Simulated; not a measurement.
# KSc: a trial structure relaxed

Aim: relax KSc from this start, random cell with space group P6_3/mmc (No. 194), and see where it ends.

Program: an electronic-structure code. Level of theory: DFT PBE, scalar-relativistic, plane waves, PAW. These are calculated values, not measurements.

## 1. The system as given

Symmetry: P6_3/mmc, No. 194, hexagonal system. The conventional cell has a = 5.356 Å, b = 5.356 Å, c = 5.229 Å, α = 90.00°, β = 90.00°, γ = 120.00°. K (site symmetry -6m2) is surrounded by 2 Sc at 2.61 Å. Sc (site symmetry -6m2) is surrounded by 2 K at 2.61 Å.

Structure file:

```
CELL_PARAMETERS angstrom
5.35603 0.00000 0.00000
-2.67802 4.63846 0.00000
0.00000 0.00000 5.22930
ATOMIC_POSITIONS crystal
K 0.66667 0.33333 0.25000
K 0.33333 0.66667 0.75000
Sc 0.33333 0.66667 0.25000
Sc 0.66667 0.33333 0.75000
```

## 2. A loose first relaxation

input.yaml

```yaml
crystal:
  lattice:
    - [5.3560305255, 0.0, 0.0]
    - [-2.6780152628, 4.6384584986, 0.0]
    - [0.0, 0.0, 5.2293040672]
  atoms:
    - { symbol: K, position: [0.6666666667, 0.3333333333, 0.25] }
    - { symbol: K, position: [0.3333333333, 0.6666666667, 0.75] }
    - { symbol: Sc, position: [0.3333333333, 0.6666666667, 0.25] }
    - { symbol: Sc, position: [0.6666666667, 0.3333333333, 0.75] }
basis:
  ecutwfc: 420
kpoints:
  mp_grid: { grid: [6, 6, 4] }
hamiltonian:
  xc: pbe
scf:
  occupations: { method: gaussian, width: 0.1 }
  lower_state_search: "off"
output:
  forces: true
  stress: true
  eigenvalues: true
relax:
  adjacent_minimum: "off"
  f_tol: 0.04
  max_steps: 70
  cell: { stress_tol: 0.4 }
```

Run with:

```console
$ dft run input.yaml --threads 1 --pin off --max-ram 2560MiB --backend cpu --events-out ev --progress --plain --runs-dir out
```

Standard output:

```text
Warning: RAYON_NUM_THREADS=1 ignored (pool sized by the plan → 1); use --threads N
Engine: dft, x86_64-unknown-linux-gnu
Pseudopotentials: kind: paw
Pseudopotential: K, paw, valence charge 9, recommended cutoff 420 eV (normal), K.paw
Pseudopotential: Sc, paw, valence charge 11, recommended cutoff 420 eV (normal), Sc.paw
Functional definition: PBE
  parameter kappa = 0.804
  parameter beta = 0.06672455060314922
  exchange = pbe_x(kappa = kappa, mu = beta*pi^2/3)
  correlation = pbe_c(beta = beta)
Crystal: 4 atoms, lattice volume = 129.915 Å³
Basis set: ecut = 420 eV, 2543 PW (Γ), exchange–correlation on 72×72×72 points (8 copies of the dense FFT grid, shifted against one another)
Bands: 24, of which v1, the nominal top of the filled ones, is band 20 counted from 1 (19 counted from 0)
Symmetry: 24 space group operations
Space group: P63/mmc (ITA 194), of the structure as read, at distance tolerance 5.1e-5 Å
k-points: 21 of 144
Non-local potential: K, projectors of the file, l = 0: 3, l = 1: 2, l = 2: 2
Non-local potential: Sc, projectors of the file, l = 0: 3, l = 1: 2, l = 2: 3, l = 3: 1
PAW form: soft (Blöchl's): semilocal exchange-correlation on the pseudo side does not see the compensation charge
PAW one-centre angular grid: K, 110 points (default); XC on 64 Gauss nodes
PAW one-centre angular grid: Sc, 590 points (default); XC on 64 Gauss nodes
Initial density: superposition of atomic densities (neutral atoms: chi_scale 0, normalization atom), corrected by the library's trained network
Initial wavefunctions: pseudopotential atomic-orbital guess
Functional: x = pbe(κ = 0.804, μ = 0.2195149727645171), c = pbe(β = 0.06672455060314922)
SCF iter   1: F=—  HF=-7337.947157 eV  |F-HF|=—  |Δ(HF+E_count)|=         —  Δρ=7.17e-3  dr2=1.05e-1  ethr=1.77e-3  ⟨swp⟩=5.6  Hψ=2204  notcnv=0
preconditioner: auto → Kerker (q_TF=auto, 2.242 Å⁻¹)  [metal: Δε(μ)=0.033 eV  Ē_g=1.203 eV  σ=0.100 eV  W_gap=0.18  n_scr=20 (ndim 8)  ℏωp=9.2 eV  f_vac=0.000  D(μ)=6.76/eV (n_scr^D=70)]
SCF iter   2: F=—  HF=-7337.933044 eV  |F-HF|=—  |Δ(HF+E_count)|=   1.41e-2  Δρ=2.91e-3  dr2=1.50e-2  ethr=2.62e-4  ⟨swp⟩=2.1  Hψ=790  notcnv=0
SCF iter   3: F=—  HF=-7337.932532 eV  |F-HF|=—  |Δ(HF+E_count)|=   5.11e-4  Δρ=1.07e-3  dr2=1.96e-3  ethr=3.74e-5  ⟨swp⟩=2.0  Hψ=577  notcnv=0
SCF iter   4: F=—  HF=-7337.932868 eV  |F-HF|=—  |Δ(HF+E_count)|=   3.36e-4  Δρ=2.15e-4  dr2=6.11e-5  ethr=4.91e-6  ⟨swp⟩=2.0  Hψ=590  notcnv=0
SCF iter   5: F=—  HF=-7337.933189 eV  |F-HF|=—  |Δ(HF+E_count)|=   3.21e-4  Δρ=4.82e-5  dr2=3.84e-6  ethr=1.53e-7  ⟨swp⟩=2.0  Hψ=811  notcnv=0
SCF iter   6: F=—  HF=-7337.933191 eV  |F-HF|=—  |Δ(HF+E_count)|=   1.68e-6  Δρ=9.50e-6  dr2=1.87e-7  ethr=9.60e-9  ⟨swp⟩=2.0  Hψ=607  notcnv=0
SCF iter   7: F=-7337.933191 eV  HF=-7337.933191 eV  |F-HF|=9.84e-10  |Δ(HF+E_count)|=   8.89e-8  Δρ=2.75e-6  dr2=2.83e-8  ethr=2.50e-10  ⟨swp⟩=6.2  Hψ=1916  notcnv=0
SCF 1 converged in 7 iterations: F = -7337.933191 eV  dr2 = 2.83e-8
relax step   1: F+E_penalty+E_count = -7337.93319113 eV  Δ(F+E_penalty+E_count) = +0.000e0 eV  max|allowed force component| = 2.024e-17 eV/Å  Δτ_max = 0.0000 Å  P = +8.319 GPa  Ω = 129.915 Å³  (7 SCF iters, dr2 threshold 1.00e-7 eV, accepted)
Crystal: 4 atoms, lattice volume = 139.615 Å³
Basis set: ecut = 420 eV, 2713 PW (Γ), exchange–correlation on 72×72×72 points (8 copies of the dense FFT grid, shifted against one another)
Initial density: handed on by an earlier stage of this run
Initial wavefunctions: those handed on with the density
iter 1 solved again at ethr=1.14e-4 eV; its pass at ethr=3.10e-3 eV (dr2=4.56e-2 eV) is discarded
SCF iter   1: F=—  HF=-7338.645682 eV  |F-HF|=—  |Δ(HF+E_count)|=         —  Δρ=4.24e-3  dr2=4.55e-2  ethr=1.14e-4  ⟨swp⟩=1.1  Hψ=2808  notcnv=0
preconditioner: auto → Kerker (q_TF=auto, 2.215 Å⁻¹)  [metal: Δε(μ)=0.075 eV  Ē_g=1.262 eV  σ=0.100 eV  W_gap=0.38  n_scr=20 (ndim 8)  ℏωp=8.9 eV  f_vac=0.000  D(μ)=5.25/eV (n_scr^D=40)]
SCF iter   2: F=—  HF=-7338.637397 eV  |F-HF|=—  |Δ(HF+E_count)|=   8.28e-3  Δρ=1.69e-3  dr2=7.82e-3  ethr=1.14e-4  ⟨swp⟩=2.0  Hψ=650  notcnv=0
SCF iter   3: F=—  HF=-7338.635691 eV  |F-HF|=—  |Δ(HF+E_count)|=   1.71e-3  Δρ=6.11e-4  dr2=8.65e-4  ethr=1.96e-5  ⟨swp⟩=2.0  Hψ=585  notcnv=0
SCF iter   4: F=—  HF=-7338.635533 eV  |F-HF|=—  |Δ(HF+E_count)|=   1.58e-4  Δρ=1.46e-4  dr2=3.69e-5  ethr=2.16e-6  ⟨swp⟩=2.2  Hψ=761  notcnv=0
SCF iter   5: F=—  HF=-7338.635712 eV  |F-HF|=—  |Δ(HF+E_count)|=   1.79e-4  Δρ=3.66e-5  dr2=3.64e-6  ethr=9.22e-8  ⟨swp⟩=2.5  Hψ=872  notcnv=0
SCF iter   6: F=—  HF=-7338.635714 eV  |F-HF|=—  |Δ(HF+E_count)|=   1.54e-6  Δρ=1.19e-5  dr2=6.57e-7  ethr=1.00e-9  ⟨swp⟩=7.0  Hψ=2092  notcnv=0
SCF iter   7: F=-7338.635714 eV  HF=-7338.635714 eV  |F-HF|=4.62e-9  |Δ(HF+E_count)|=   5.38e-8  Δρ=4.04e-6  dr2=6.07e-8  ethr=1.00e-9  ⟨swp⟩=4.0  Hψ=1524  notcnv=0
SCF 2 converged in 7 iterations: F = -7338.635714 eV  dr2 = 6.07e-8
relax step   2: F+E_penalty+E_count = -7338.63571407 eV  Δ(F+E_penalty+E_count) = -7.025e-1 eV  max|allowed force component| = 1.388e-17 eV/Å  Δτ_max = 0.0000 Å  P = +6.525 GPa  Ω = 139.615 Å³  energy of the carried Pulay correction = -6.861e-4 eV  (7 SCF iters, dr2 threshold 4.00e-7 eV, accepted)
Crystal: 4 atoms, lattice volume = 150.201 Å³
Basis set: ecut = 420 eV, 2953 PW (Γ), exchange–correlation on 72×72×72 points (8 copies of the dense FFT grid, shifted against one another)
iter 1 solved again at ethr=8.11e-5 eV; its pass at ethr=3.10e-3 eV (dr2=3.24e-2 eV) is discarded
SCF iter   1: F=—  HF=-7339.192202 eV  |F-HF|=—  |Δ(HF+E_count)|=         —  Δρ=3.56e-3  dr2=3.17e-2  ethr=8.11e-5  ⟨swp⟩=1.1  Hψ=2815  notcnv=0
preconditioner: auto → Kerker (q_TF=auto, 2.188 Å⁻¹)  [metal: Δε(μ)=0.027 eV  Ē_g=1.221 eV  σ=0.100 eV  W_gap=0.15  n_scr=20 (ndim 8)  ℏωp=8.6 eV  f_vac=0.000  D(μ)=7.00/eV (n_scr^D=70)]
SCF iter   2: F=—  HF=-7339.187080 eV  |F-HF|=—  |Δ(HF+E_count)|=   5.12e-3  Δρ=1.48e-3  dr2=6.12e-3  ethr=7.94e-5  ⟨swp⟩=1.9  Hψ=563  notcnv=0
SCF iter   3: F=—  HF=-7339.185897 eV  |F-HF|=—  |Δ(HF+E_count)|=   1.18e-3  Δρ=5.00e-4  dr2=7.00e-4  ethr=1.53e-5  ⟨swp⟩=2.0  Hψ=578  notcnv=0
SCF iter   4: F=—  HF=-7339.185774 eV  |F-HF|=—  |Δ(HF+E_count)|=   1.23e-4  Δρ=1.32e-4  dr2=3.34e-5  ethr=1.75e-6  ⟨swp⟩=2.1  Hψ=704  notcnv=0
SCF iter   5: F=—  HF=-7339.186129 eV  |F-HF|=—  |Δ(HF+E_count)|=   3.55e-4  Δρ=3.36e-5  dr2=2.89e-6  ethr=8.34e-8  ⟨swp⟩=2.6  Hψ=855  notcnv=0
SCF iter   6: F=—  HF=-7339.186130 eV  |F-HF|=—  |Δ(HF+E_count)|=   1.58e-6  Δρ=1.04e-5  dr2=5.34e-7  ethr=1.00e-9  ⟨swp⟩=7.3  Hψ=2077  notcnv=0
SCF iter   7: F=-7339.186130 eV  HF=-7339.186130 eV  |F-HF|=4.69e-9  |Δ(HF+E_count)|=   1.05e-7  Δρ=3.58e-6  dr2=5.96e-8  ethr=1.00e-9  ⟨swp⟩=4.0  Hψ=1509  notcnv=0
SCF 3 converged in 7 iterations: F = -7339.186130 eV  dr2 = 5.96e-8
relax step   3: F+E_penalty+E_count = -7339.18613035 eV  Δ(F+E_penalty+E_count) = -5.504e-1 eV  max|allowed force component| = 1.778e-17 eV/Å  Δτ_max = 0.0000 Å  P = +4.984 GPa  Ω = 150.201 Å³  energy of the carried Pulay correction = -1.381e-3 eV  (7 SCF iters, dr2 threshold 4.00e-7 eV, accepted)
[... from here on, the SCF cycles and remarks between the steps are left out ...]
relax step   4: F+E_penalty+E_count = -7339.61031122 eV  Δ(F+E_penalty+E_count) = -4.242e-1 eV  max|allowed force component| = 9.830e-17 eV/Å  Δτ_max = 0.0000 Å  P = +3.629 GPa  Ω = 162.391 Å³  energy of the carried Pulay correction = -2.124e-3 eV  (6 SCF iters, dr2 threshold 4.00e-7 eV, accepted)
relax step   5: F+E_penalty+E_count = -7339.93375518 eV  Δ(F+E_penalty+E_count) = -3.234e-1 eV  max|allowed force component| = 2.783e-17 eV/Å  Δτ_max = 0.0000 Å  P = +2.383 GPa  Ω = 177.231 Å³  energy of the carried Pulay correction = -2.959e-3 eV  (6 SCF iters, dr2 threshold 4.00e-7 eV, accepted)
relax step   6: F+E_penalty+E_count = -7340.14687920 eV  Δ(F+E_penalty+E_count) = -2.131e-1 eV  max|allowed force component| = 3.715e-17 eV/Å  Δτ_max = 0.0000 Å  P = +1.226 GPa  Ω = 195.024 Å³  energy of the carried Pulay correction = -3.872e-3 eV  (8 SCF iters, dr2 threshold 4.00e-7 eV, accepted)
relax step   7: F+E_penalty+E_count = -7340.22331227 eV  Δ(F+E_penalty+E_count) = -7.643e-2 eV  max|allowed force component| = 8.038e-17 eV/Å  Δτ_max = 0.0000 Å  P = -0.157 GPa  Ω = 217.666 Å³  energy of the carried Pulay correction = -4.919e-3 eV  (8 SCF iters, dr2 threshold 4.00e-7 eV, accepted)
relax step   8: F+E_penalty+E_count = -7340.22618077 eV  Δ(F+E_penalty+E_count) = -2.868e-3 eV  max|allowed force component| = 4.785e-17 eV/Å  Δτ_max = 0.0000 Å  P = +0.028 GPa  Ω = 215.672 Å³  energy of the carried Pulay correction = -4.844e-3 eV  (5 SCF iters, dr2 threshold 4.00e-7 eV, accepted)
relax step   9: F+E_penalty+E_count = -7340.37111031 eV  Δ(F+E_penalty+E_count) = -1.449e-1 eV  max|allowed force component| = 3.123e-17 eV/Å  Δτ_max = 0.0000 Å  P = +1.002 GPa  Ω = 215.672 Å³  stress off target by 1.90e0 GPa  SCF on the basis re-selected at this cell (its energy is not comparable with the rows above)  (8 SCF iters)
relax step  10: F+E_penalty+E_count = -7340.44897445 eV  Δ(F+E_penalty+E_count) = -7.786e-2 eV  max|allowed force component| = 6.231e-17 eV/Å  Δτ_max = 0.0000 Å  P = +0.580 GPa  Ω = 230.269 Å³  energy of the carried Pulay correction = -6.731e-4 eV  (7 SCF iters, dr2 threshold 4.00e-7 eV, accepted)
relax step  11: F+E_penalty+E_count = -7340.49772607 eV  Δ(F+E_penalty+E_count) = -4.875e-2 eV  max|allowed force component| = 7.416e-17 eV/Å  Δτ_max = 0.0000 Å  P = +0.134 GPa  Ω = 250.756 Å³  energy of the carried Pulay correction = -1.505e-3 eV  (8 SCF iters, dr2 threshold 4.00e-7 eV, accepted)
relax step  12: F+E_penalty+E_count = -7340.50118938 eV  Δ(F+E_penalty+E_count) = -3.463e-3 eV  max|allowed force component| = 4.532e-17 eV/Å  Δτ_max = 0.0000 Å  P = +0.016 GPa  Ω = 257.529 Å³  energy of the carried Pulay correction = -1.755e-3 eV  (9 SCF iters, accepted)
Basis set: ecut = 420 eV, 5041 PW (Γ), exchange–correlation on 90×90×100 points (8 copies of the dense FFT grid, shifted against one another)
iter 1 solved again at ethr=1.07e-6 eV; its pass at ethr=3.10e-3 eV (dr2=4.26e-4 eV) is discarded
SCF iter   1: F=—  HF=-7340.502633 eV  |F-HF|=—  |Δ(HF+E_count)|=         —  Δρ=1.01e-4  dr2=3.45e-6  ethr=1.07e-6  ⟨swp⟩=4.2  Hψ=3626  notcnv=0
preconditioner: auto → LDOS  [metal: Δε(μ)=0.008 eV  Ē_g=1.021 eV  σ=0.100 eV  W_gap=0.04  n_scr=28 (ndim 8)  ℏωp=6.5 eV  f_vac=0.099  D(μ)=22.65/eV (n_scr^D=278)  β→1.0]
SCF iter   2: F=—  HF=-7340.502554 eV  |F-HF|=—  |Δ(HF+E_count)|=   7.91e-5  Δρ=1.20e-5  dr2=2.21e-7  ethr=8.64e-9  ⟨swp⟩=2.3  Hψ=953  notcnv=0
SCF iter   3: F=—  HF=-7340.502554 eV  |F-HF|=—  |Δ(HF+E_count)|=   4.92e-8  Δρ=5.17e-6  dr2=7.83e-8  ethr=5.53e-10  ⟨swp⟩=2.3  Hψ=986  notcnv=0
SCF iter   4: F=—  HF=-7340.502554 eV  |F-HF|=—  |Δ(HF+E_count)|=   7.06e-9  Δρ=2.48e-6  dr2=2.27e-8  ethr=1.96e-10  ⟨swp⟩=1.9  Hψ=548  notcnv=0
SCF iter   5: F=—  HF=-7340.502554 eV  |F-HF|=—  |Δ(HF+E_count)|=   2.57e-9  Δρ=1.01e-6  dr2=4.84e-9  ethr=5.68e-11  ⟨swp⟩=1.8  Hψ=553  notcnv=0
SCF iter   6: F=-7340.502554 eV  HF=-7340.502554 eV  |F-HF|=1.65e-10  |Δ(HF+E_count)|=  4.83e-10  Δρ=3.09e-7  dr2=5.35e-10  ethr=6.40e-12  ⟨swp⟩=5.0  Hψ=1553  notcnv=0
SCF 13 converged in 6 iterations: F = -7340.502554 eV  dr2 = 5.35e-10
relax step  13: F+E_penalty+E_count = -7340.50255401 eV  Δ(F+E_penalty+E_count) = -1.365e-3 eV  max|allowed force component| = 3.477e-17 eV/Å  Δτ_max = 0.0000 Å  P = +0.015 GPa  Ω = 257.529 Å³  stress off target by 4.56e-2 GPa  SCF on the basis re-selected at this cell (its energy is not comparable with the rows above)  (6 SCF iters)
basis re-selected at this cell: Δ(F+E_penalty+E_count) = -1.365e-3 eV, ΔP = -0.001 GPa vs the last step (what re-selecting the basis moved, of the pressure what is left beyond the Pulay correction that the steps carried, after the strain that the cell walked since its last selection, with what the two solves' SCF thresholds leave and, on support functions, any second-order correction that the steps lacked; it is no measure of the basis error at this ecutwfc). The dense FFT grid was sized anew with the basis: this SCF ran on 45×45×50 points, the steps before it on 45×45×45, so part of this shift can come from that change (see relax.cell in the input reference). This SCF's stress stands 4.56e-2 GPa from its target on what of the cell is left free (relax.cell.stress_tol is 4.00e-1 GPa) and its largest allowed force component is 3.48e-17 eV/Å (relax.f_tol is 4.00e-2 eV/Å): within both
SCF converged after 6 iterations
Free energy (F): -7340.502554 eV
Harris-Foulkes:  -7340.502554 eV  (|F-HF|=1.65e-10)
Internal energy: -7340.389310 eV  (E = F + TS)
E sigma→0 (E₀):  -7340.445932 eV
Entropy (-TS):   -0.113244 eV (-28.311 meV/atom)
Fermi energy:    1.951573 eV
--- Per-component energies (eV) ---
  E_band       = -793.054362
  E_kinetic    = 1017.448642
  E_local      = -4211.281626  (includes V_loc(G=0)·N_el)
  E_nonlocal   = 199.117607
  E_hartree    = 1534.342973
  E_xc         = -469.182932
  E_vxc        = -574.996052  (∫ρ·V_xc dr)
  E_paw        = -3476.124445  (= ΣΔE_a)
  E_vpaw       = -292.029845  (= ΣTr[D̂ρ^β])
  E_aug_tail   = 0.000014  (compensation charges beyond the density's cutoff)
  E_ewald      = -1934.709542
  E_smearing   = -0.113244  (= −TS)
  E_closure    = -0.000000  (closes the sum)
  Σ components = -7340.502554   (vs F -7340.502554, Δ=0.00e0)
--- Forces (eV/Å), atoms counted from 1 ---
  atom   1  K     -0.00000000     0.00000000     0.00000000
  atom   2  K      0.00000000    -0.00000000    -0.00000000
  atom   3  Sc     0.00000000    -0.00000000     0.00000000
  atom   4  Sc    -0.00000000     0.00000000    -0.00000000
  max |Σ_I F_I| component: 8.96e-18 eV/Å
--- Stress (GPa, compression-positive) ---
       -0.000103      -0.000000       0.000000
       -0.000000      -0.000103      -0.000000
        0.000000      -0.000000       0.045611
  P = ⅓ Tr σ = 0.0151 GPa (0.151 kbar)
--- Band table (eV; the first three rows and the last of 21) ---
  k-point 0: bands = ["-49.1907", "-49.1907", "-29.3560", "-29.3550", "-27.8405", "-27.8405", "-27.8400", "-27.8400", "-27.7311", "-27.7301", "-12.8815", "-12.8785", "-12.8785", "-12.8693", "-12.8693", "-12.8604", "-0.7980", "1.5027", "2.0264", "2.0264", "2.1568", "2.2080", "2.2080", "2.2344"]
  k-point 1: bands = ["-49.1907", "-49.1907", "-29.3560", "-29.3553", "-27.8404", "-27.8404", "-27.8401", "-27.8401", "-27.7307", "-27.7300", "-12.8800", "-12.8772", "-12.8772", "-12.8707", "-12.8707", "-12.8651", "-0.5905", "0.8354", "2.0266", "2.0266", "2.1651", "2.1651", "2.2335", "2.3041"]
  k-point 2: bands = ["-49.1907", "-49.1907", "-29.3558", "-29.3558", "-27.8403", "-27.8403", "-27.8403", "-27.8403", "-27.7301", "-27.7301", "-12.8743", "-12.8743", "-12.8739", "-12.8739", "-12.8739", "-12.8739", "-0.0071", "-0.0071", "2.0720", "2.0720", "2.0720", "2.0720", "2.3561", "2.3561"]
  k-point 20: bands = ["-49.1907", "-49.1907", "-29.3561", "-29.3561", "-27.8403", "-27.8403", "-27.8399", "-27.8399", "-27.7301", "-27.7301", "-12.8847", "-12.8847", "-12.8746", "-12.8746", "-12.8652", "-12.8652", "0.8515", "0.8515", "1.6564", "1.6564", "1.8636", "1.8636", "2.2019", "2.2019"]
--- Relaxed structure (11 steps of the walk, 11 accepted, 2 SCFs on fresh bases) ---
  F+E_penalty+E_count = -7340.50255401 eV   max|allowed force component| = 3.477e-17 eV/Å   (the final SCF, on the basis selected at the relaxed cell)
  cell:  # Å, volume = 257.5292 Å³
    - [6.409480997237423, 3.4545308403277205e-11, 1.620884676858264e-33]
    - [-3.2047404986486283, 5.550773368663953, -9.206827028423085e-34]
    - [1.5825337052767335e-33, -1.2428275172330343e-34, 7.238524944540612]
  atoms:
    - { symbol: K, position: [0.6666666666666666, 0.3333333333333333, 0.25] }
    - { symbol: K, position: [0.3333333333333333, 0.6666666666666666, 0.75] }
    - { symbol: Sc, position: [0.3333333333333333, 0.6666666666666666, 0.25] }
    - { symbol: Sc, position: [0.6666666666666666, 0.3333333333333333, 0.75] }
```

It took 99 s on 1 thread of Intel Xeon Platinum 8259CL at 2.50GHz (Skylake/Cascade Lake), shared host; peak memory 0.54 GiB.

Relaxation path:

| step | energy from step 1 (eV/cell) | largest force component (eV/Å) | pressure (GPa) | volume (Å³) |
| --- | --- | --- | --- | --- |
| 1 | 0.0000 | 0.0000 | 8.32 | 129.92 |
| 2 | -0.7025 | 0.0000 | 6.52 | 139.61 |
| 3 | -1.2529 | 0.0000 | 4.98 | 150.20 |
| 4 | -1.6771 | 0.0000 | 3.63 | 162.39 |
| 5 | -2.0006 | 0.0000 | 2.38 | 177.23 |
| 6 | -2.2137 | 0.0000 | 1.23 | 195.02 |
| 7 | -2.2901 | 0.0000 | -0.16 | 217.67 |
| 8 | -2.2930 | 0.0000 | 0.03 | 215.67 |
| 9 | -2.4379 | 0.0000 | 1.00 | 215.67 |
| 10 | -2.5158 | 0.0000 | 0.58 | 230.27 |
| 11 | -2.5645 | 0.0000 | 0.13 | 250.76 |
| 12 | -2.5680 | 0.0000 | 0.02 | 257.53 |
| 13 | -2.5694 | 0.0000 | 0.02 | 257.53 |

Step 1 is the start. Steps 9, 13 each repeat the geometry before them on a plane-wave basis chosen anew, so the energy can jump there without any move.

|  | before | after | change |
| --- | --- | --- | --- |
| a (Å) | 5.356 | 6.409 | +19.7 % |
| b (Å) | 5.356 | 6.409 | +19.7 % |
| c (Å) | 5.229 | 7.239 | +38.4 % |
| volume (Å³/atom) | 32.48 | 64.38 | +98.2 % |
| shortest distance (Å) | 2.615 | 3.619 | +38.4 % |
| space group (0.01 Å) | P6_3/mmc | P6_3/mmc | same |

The run keeps the 24 symmetry operations of the start, so it could not have lowered the symmetry.

## 3. Full relaxation

input.yaml

```yaml
crystal:
  lattice:
    - [6.4094809972, 0.0, 0.0]
    - [-3.2047404986, 5.5507733687, 0.0]
    - [0.0, 0.0, 7.2385249445]
  atoms:
    - { symbol: K, position: [0.6666666667, 0.3333333333, 0.25] }
    - { symbol: K, position: [0.3333333333, 0.6666666667, 0.75] }
    - { symbol: Sc, position: [0.3333333333, 0.6666666667, 0.25] }
    - { symbol: Sc, position: [0.6666666667, 0.3333333333, 0.75] }
basis:
  ecutwfc: 420
kpoints:
  mp_grid: { grid: [12, 12, 6] }
hamiltonian:
  xc: pbe
scf:
  occupations: { method: gaussian, width: 0.1 }
output:
  forces: true
  stress: true
  eigenvalues: true
relax:
  adjacent_minimum: "off"
  f_tol: 0.01
  max_steps: 80
  cell: { stress_tol: 0.05 }
```

Run with:

```console
$ dft run input.yaml --threads 1 --pin off --max-ram 2560MiB --backend cpu --events-out ev --progress --plain --runs-dir out
```

Standard output, shortened:

```text
Warning: RAYON_NUM_THREADS=1 ignored (pool sized by the plan → 1); use --threads N
band count auto-derived: 26, from the close of a first SCF at 24 (N_el = 40.0; filled up to band 20; 24 by the electrons, moments and atoms)
[...]
Pseudopotentials: kind: paw
Pseudopotential: K, paw, valence charge 9, recommended cutoff 420 eV (normal), K.paw
Pseudopotential: Sc, paw, valence charge 11, recommended cutoff 420 eV (normal), Sc.paw
Functional definition: PBE
[...]
Crystal: 4 atoms, lattice volume = 257.529 Å³
Basis set: ecut = 420 eV, 5041 PW (Γ), exchange–correlation on 90×90×100 points (8 copies of the dense FFT grid, shifted against one another)
Bands: 24, of which v1, the nominal top of the filled ones, is band 20 counted from 1 (19 counted from 0)
Symmetry: 24 space group operations
Space group: P63/mmc (ITA 194), of the structure as read, at distance tolerance 6.4e-5 Å
k-points: 76 of 864
[...]
--- Stress (GPa, compression-positive) ---
       -0.007411      -0.000000       0.000000
        0.000000      -0.007411      -0.000000
        0.000000      -0.000000       0.049371
  P = ⅓ Tr σ = 0.0115 GPa (0.115 kbar)
--- Band table (eV; the first three rows and the last of 76) ---
[... band rows left out ...]
[...]
--- Relaxed structure (1 steps of the walk, 1 accepted, 1 SCFs on fresh bases) ---
  F+E_penalty+E_count = -7340.50236903 eV   max|allowed force component| = 8.095e-17 eV/Å   (the final SCF, on the basis selected at the relaxed cell)
  cell:  # Å, volume = 257.5292 Å³
    - [6.409480997229551, 0.0, 0.0]
    - [-3.2047404986147754, 5.550773368674408, 0.0]
    - [0.0, 0.0, 7.2385249445]
  atoms:
    - { symbol: K, position: [0.6666666666666667, 0.33333333333333337, 0.25000000000000006] }
    - { symbol: K, position: [0.33333333333333337, 0.6666666666666667, 0.7500000000000001] }
    - { symbol: Sc, position: [0.33333333333333337, 0.6666666666666667, 0.25000000000000006] }
    - { symbol: Sc, position: [0.6666666666666667, 0.33333333333333337, 0.7500000000000001] }
```

Wall time 96 s (1 thread of Intel Xeon Platinum 8259CL at 2.50GHz (Skylake/Cascade Lake), shared host); peak memory 0.78 GiB.

The steps of the relaxation:

| step | E - E(step 1) (eV/cell) | largest force component (eV/Å) | pressure (GPa) | volume (Å³) |
| --- | --- | --- | --- | --- |
| 1 | 0.0000 | 0.0000 | 0.01 | 257.53 |
| 2 | 0.0000 | 0.0000 | 0.01 | 257.53 |

Step 1 is the start. Step 2 repeats the geometry before it on a plane-wave basis chosen anew for that cell, so its energy need not be comparable with the rows above.

|  | before | after | change |
| --- | --- | --- | --- |
| a (Å) | 6.409 | 6.409 | 0.0 % |
| b (Å) | 6.409 | 6.409 | 0.0 % |
| c (Å) | 7.239 | 7.239 | 0.0 % |
| volume (Å³/atom) | 64.38 | 64.38 | 0.0 % |
| shortest distance (Å) | 3.619 | 3.619 | 0.0 % |
| space group (0.01 Å) | P6_3/mmc | P6_3/mmc | same |

Forces and stress were held to the start's 24 operations: a distortion of lower symmetry was not tested.

(Continued in part 2 of 2.)
